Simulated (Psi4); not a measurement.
# CH3AlF2 (SMILES [CH3][Al]([F])[F]) at SCAN/def2-TZVP

What is the vertical electron affinity of CH3AlF2 at SCAN/def2-TZVP? 

The results are computed with Psi4 1.11.

4 further runs of the same task are left out: 4 set aside as unsound or not needed. Runs told in other sessions of the task aren't counted.

## Step 1: Starting point

CH3AlF2: 7 atoms, total charge 0, spin state singlet. SMILES: `[CH3][Al]([F])[F]`. Geometry: relaxed at PBE0-D4/def2-TZVP.

Bond lengths: C1–Al2 1.926 Å, Al2–F3 1.644 Å, Al2–F4 1.644 Å, C1–H5 1.091 Å, C1–H6 1.093 Å, C1–H7 1.093 Å. Angles: C1–Al2–F3 121.5°, C1–Al2–F4 122.4°, F3–Al2–F4 116.1°, Al2–C1–H5 111.8°, Al2–C1–H6 110.6°, Al2–C1–H7 110.6°, H5–C1–H6 108.4°, H5–C1–H7 108.4°, H6–C1–H7 106.8°.

## Step 2: A single-point energy at SCAN/def2-TZVP

Input file input.inp:

```
memory 1600 MB

molecule {
  C     -0.47923455     1.56072481    -0.45107763
  Al     0.55387873    -1.80695612     0.46392776
  F      2.85953357    -2.30452101     2.48593472
  F     -0.80011004    -4.34183474    -0.71545031
  H     -2.03296736     1.54201652    -1.80676715
  H     -1.08356896     2.61632582     1.21906232
  H      1.09811985     2.60574335    -1.28161226
  units au
  symmetry c1
}

set basis def2-TZVP
set reference rks
set puream true
set scf_type pk
set dft_radial_points 35
set dft_spherical_points 110

energy('scan')
```

Command:

```bash
$ psi4 input.inp input.out -n 1
```

input.out:

```text
[...]
  Running in c1 symmetry.
[...]
  Nuclear repulsion =  156.129290528077092
[...]
  Multiplicity = 1
[...]
  Nalpha       = 20
  Nbeta        = 20
[...]
    Number of basis functions: 148
[...]
   @RKS iter   1:  -481.80855866366699   -4.42247e-01   6.94038e-03 DIIS/ADIIS
[...]
   @RKS iter   9:  -482.25563956581584   -6.45434e-08   9.73262e-07 DIIS
[...]
    Orbital Energies [Eh]
    ---------------------
    Doubly Occupied:
       1A    -55.777645     2A    -24.485983     3A    -24.485367
       4A    -10.043759     5A     -4.095828     6A     -2.636979
       7A     -2.633109     8A     -2.630918     9A     -1.109938
      10A     -1.102031    11A     -0.666911    12A     -0.436154
      13A     -0.404405    14A     -0.389241    15A     -0.384763
      16A     -0.379929    17A     -0.374845    18A     -0.364873
      19A     -0.353704    20A     -0.301449
[...]
  @RKS Final Energy:  -482.25563956581584
   => Energetics <=
    Nuclear Repulsion Energy =            156.1292905280770924
    One-Electron Energy =                -981.0613717178837305
    Two-Electron Energy =                 388.9294722441553631
    DFT Exchange-Correlation Energy =     -46.2530306201644876
    Empirical Dispersion Energy =           0.0000000000000000
    VV10 Nonlocal Energy =                  0.0000000000000000
    Total Energy =                       -482.2556395658158408
[...]
 Multipole Moments:
 ------------------------------------------------------------------------------------
     Multipole            Electronic (a.u.)      Nuclear  (a.u.)        Total (a.u.)
 ------------------------------------------------------------------------------------
 L = 1.  Multiply by 2.5417464519 to convert [e a0] to [Debye]
 Dipole X            :          2.0535389           -2.3006788           -0.2471400
 Dipole Y            :         -6.7706460            7.5585478            0.7879018
 Dipole Z            :          1.8194625           -2.0384129           -0.2189505
 Magnitude           :                                                    0.8542873
[...]
```

Wall time 19 s (1 thread of Intel Xeon Platinum 8259CL at 2.50GHz (Skylake/Cascade Lake), shared host); peak memory 1.2 GiB.

## Step 3: The doublet anion at the same level

Input file job.inp:

```
memory 1600 MB

molecule {
  -1 2
  C     -0.47923455     1.56072481    -0.45107763
  Al     0.55387873    -1.80695612     0.46392776
  F      2.85953357    -2.30452101     2.48593472
  F     -0.80011004    -4.34183474    -0.71545031
  H     -2.03296736     1.54201652    -1.80676715
  H     -1.08356896     2.61632582     1.21906232
  H      1.09811985     2.60574335    -1.28161226
  units au
  symmetry c1
}

set {
  basis def2-TZVP
  reference uks
  puream true
  scf_type pk
  dft_radial_points 35
  dft_spherical_points 110
  maxiter 100
}

e_tot = energy('scan')
```

Command:

```bash
$ psi4 -i job.inp -o job.out -n 1
```

job.out:

```text
[...]
  Running in c1 symmetry.
[...]
  Nuclear repulsion =  156.129290528077092
[...]
  Multiplicity = 2
[...]
  Nalpha       = 21
  Nbeta        = 20
[...]
    Number of basis functions: 148
[...]
   @UKS iter   1:  -481.63260438540271   -2.66293e-01   7.62579e-03 DIIS/ADIIS
[...]
   @UKS iter  12:  -482.22000874208811   -1.47465e-08   2.33881e-07 DIIS
[...]
   @S^2 Observed:                7.539888490E-01
[...]
    Orbital Energies [Eh]
    ---------------------
    Alpha Occupied:
       1A    -55.550582     2A    -24.283104     3A    -24.283030
       4A     -9.835722     5A     -3.868577     6A     -2.409115
       7A     -2.405639     8A     -2.403210     9A     -0.906805
      10A     -0.899216    11A     -0.472483    12A     -0.237286
      13A     -0.207447    14A     -0.195254    15A     -0.193115
      16A     -0.180892    17A     -0.175929    18A     -0.163108
      19A     -0.155318    20A     -0.102427    21A      0.112624
    Alpha Virtual:
      22A      0.129311    23A      0.194291    24A      0.219166
      25A      0.240919    26A      0.248279    27A      0.288237
[...]
  @UKS Final Energy:  -482.22000874208811
   => Energetics <=
    Nuclear Repulsion Energy =            156.1292905280770924
    One-Electron Energy =                -989.2905561616596515
    Two-Electron Energy =                 397.3751438332706130
    DFT Exchange-Correlation Energy =     -46.4338869417761373
    Empirical Dispersion Energy =           0.0000000000000000
    VV10 Nonlocal Energy =                  0.0000000000000000
    Total Energy =                       -482.2200087420881118
  UHF NO Occupations:
  HONO-2 :   19  A 1.9994273
  HONO-1 :   20  A 1.9989024
[...]
 Multipole Moments:
 ------------------------------------------------------------------------------------
     Multipole            Electronic (a.u.)      Nuclear  (a.u.)        Total (a.u.)
 ------------------------------------------------------------------------------------
 L = 1.  Multiply by 2.5417464519 to convert [e a0] to [Debye]
 Dipole X            :          2.3192473           -2.3006788            0.0185684
 Dipole Y            :         -7.7783522            7.5585478           -0.2198043
 Dipole Z            :          2.0557338           -2.0384129            0.0173209
 Magnitude           :                                                    0.2212662
[...]
```

Run time: 24 s. Hardware: 1 thread of Intel Xeon Platinum 8259CL at 2.50GHz (Skylake/Cascade Lake), shared host; peak memory 1.2 GiB.

## Step 4: What came out

Level: SCAN/def2-TZVP.

| quantity | value |
| --- | --- |
| singlet CH3AlF2: total energy | -482.25564 Eh |
| singlet CH3AlF2: dipole moment | 2.17 D |
| singlet CH3AlF2: HOMO energy | -8.20 eV |
| singlet CH3AlF2: LUMO energy | -0.91 eV |
| singlet CH3AlF2: HOMO–LUMO gap | 7.30 eV |
| doublet anion: total energy | -482.22001 Eh |
| doublet anion: HOMO energy (highest over α and β) | 3.06 eV |
| doublet anion: LUMO energy (lowest over α and β) | 3.52 eV |
| doublet anion: ⟨S²⟩ | 0.754 |
| vertical electron affinity (to the doublet anion) | -0.970 eV |

In words: The anion lies 0.97 eV (93.5 kJ/mol) above the neutral: the electron isn't bound at this level, and such a value depends on the basis. Without diffuse functions anions come out too high. The HOMO (doublet anion) lies at positive energy, 3.06 eV, from the functional's self-interaction, a short basis or an electron that isn't bound; only total energies against the neutral tell.
